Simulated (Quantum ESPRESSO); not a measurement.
GdO:

```
Gd O
1.0
     2.80181    0.00000    0.00000
     0.00000    2.80181    0.00000
     0.00000    0.00000    2.80181
Gd O
1 1
Cartesian
  0.0000 0.0000 0.0000
  1.4009 1.4009 1.4009
```

The cell comes from a database or a generator and needn't be the stable form of this composition.

Base run:

| Quantity | Value |
| --- | --- |
| Program | Quantum ESPRESSO 7.5 |
| Functional | PBE |
| Potentials or basis | SSSP 1.3 efficiency PBE |
| Cutoff | 748 eV |
| Density cutoff | 5987 eV |
| k mesh | 7 × 7 × 7 |
| Occupations | gaussian, width 0.05 eV |
| Spin | collinear spin, ferromagnetic start |
| Starting moments | [7.0, 0.0] μB |
| Hubbard terms | Gd f U = 1 eV |

Its results: band gap on the k mesh none (metal or under the smearing width); pressure 51.6 GPa; net moment 7.22 μB per cell; site moments Gd +6.91; O +0.02 μB.

The run is repeated on the same cell with these changes: hubbard terms from Gd f U = 1 eV to Gd f U = 2 eV. What comes out?

Band gap on the k mesh none (metal or under the smearing width); pressure 54.3 GPa; net moment 7.22 μB per cell; site moments Gd +6.94; O +0.01 μB.

Caveats: the pressure on the cell as given is tens of GPa; spin-orbit coupling is left out, which moves the levels of the heavy elements; a cell with one magnetic atom can't hold antiferromagnetic order, which such compounds often take.

Time and hardware: of two timed runs behind this (PBE+U single point; inputs of 2 atoms), the shorter took 19 s of wall time and the longer 32 s, on 2 MPI ranks of Arm Neoverse V2. The hosts were shared with other jobs.
